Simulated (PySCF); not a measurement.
# InH2BrO2 (SMILES [OH][In]([OH])[Br]) at HF/ANO-RCC-MB (sfX2C)

Aim: the vertical ionisation energy of InH2BrO2 at HF/ANO-RCC-MB (sfX2C), from 2 runs. 

Program for the calculation: PySCF 2.14.0.

**1. Starting point**

InH2BrO2 has 6 atoms, charge 0, and is taken as a singlet. SMILES: `[OH][In]([OH])[Br]`. The shape is that of a PBE0-D4/def2-TZVP optimisation. This is one conformer, not always the lowest.

Bond lengths: O1–In2 1.974 Å, In2–O3 1.974 Å, In2–Br4 2.428 Å, O1–H5 0.961 Å, O3–H6 0.961 Å. Angles: O1–In2–O3 121.8°, O1–In2–Br4 119.1°, O3–In2–Br4 119.1°, In2–O1–H5 112.8°, In2–O3–H6 112.8°.

**2. A single-point energy at HF/ANO-RCC-MB (sfX2C)**

Input file input.py:

```python
from pyscf import gto

molecule = gto.Mole()
molecule.atom = [
    ('O', (-1.068600, 1.306100, -0.506800)),
    ('In', (-0.267700, -0.465000, -0.164100)),
    ('O', (1.485600, -0.660700, 0.721100)),
    ('Br', (-1.472500, -2.458000, -0.850400)),
    ('H', (-0.513800, 2.030700, -0.206100)),
    ('H', (1.879000, 0.182700, 0.960000)),
]
molecule.verbose = 3
molecule.charge = 0
molecule.basis = 'ano-rcc-mb'
molecule.max_memory = 1860
molecule.build()

mf = molecule.RHF()
mf = mf.sfx2c1e()
mf.conv_tol = 1e-10
mf.kernel()
if not mf.converged:
    mf = mf.newton().run(mf.mo_coeff, mf.mo_occ)

etot = mf.e_tot
print(f'total energy: {etot:.8f} hartree')
```

On the command line:

```sh
OMP_NUM_THREADS=1 python input.py
```

The log of the run:

```text
converged SCF energy = -8633.55070706484
total energy: -8633.55070706 hartree
```

Run time: 15 s. Hardware: 1 thread of Arm Neoverse V1, shared host; peak memory 0.19 GiB.

**3. The doublet cation**

Input file run.py:

```python
from pyscf import gto

mol = gto.M(
    atom='''
O     -2.019361     2.468171    -0.957713
In    -0.505880    -0.878723    -0.310104
O      2.807377    -1.248542     1.362682
Br    -2.782622    -4.644947    -1.607023
H     -0.970941     3.837467    -0.389473
H      3.550795     0.345253     1.814137
''',
    verbose=3,
    max_memory=1860,
    spin=1,
    unit='bohr',
    charge=1,
    basis='ano-rcc-mb',
)

mf = mol.UHF()
mf = mf.sfx2c1e()
mf.conv_tol = 1e-10
mf.kernel()
if not mf.converged:
    mf = mf.newton().run(mf.mo_coeff, mf.mo_occ)

etot = mf.e_tot
print('E = %.10f Eh' % etot)
```

On the command line:

```sh
OMP_NUM_THREADS=1 python run.py
```

The log of the run:

```text
converged SCF energy = -8633.16055762939  <S^2> = 0.75147526  2S+1 = 2.0014747
E = -8633.1605576294 Eh
```

It took 15 s on 1 thread of Arm Neoverse V1, shared host; peak memory 0.19 GiB.

**4. Results**

At HF/ANO-RCC-MB (sfX2C):

```
                                          quantity           value
                    singlet InH2BrO2: total energy  -8633.55071 Eh
                   singlet InH2BrO2: dipole moment          3.65 D
                     singlet InH2BrO2: HOMO energy       -11.52 eV
                     singlet InH2BrO2: LUMO energy         1.23 eV
                   singlet InH2BrO2: HOMO–LUMO gap        12.75 eV
                      doublet cation: total energy  -8633.16056 Eh
doublet cation: HOMO energy (highest over α and β)       -17.16 eV
 doublet cation: LUMO energy (lowest over α and β)        -9.78 eV
                              doublet cation: ⟨S²⟩           0.751
vertical ionisation energy (to the doublet cation)       10.617 eV
```

Removing an electron at fixed nuclei costs 10.62 eV (1024 kJ/mol). The negative HOMO energy of the first species, 11.52 eV, lies 0.91 eV above that difference. In a minimal basis such a difference can be off by several eV, whatever the method.
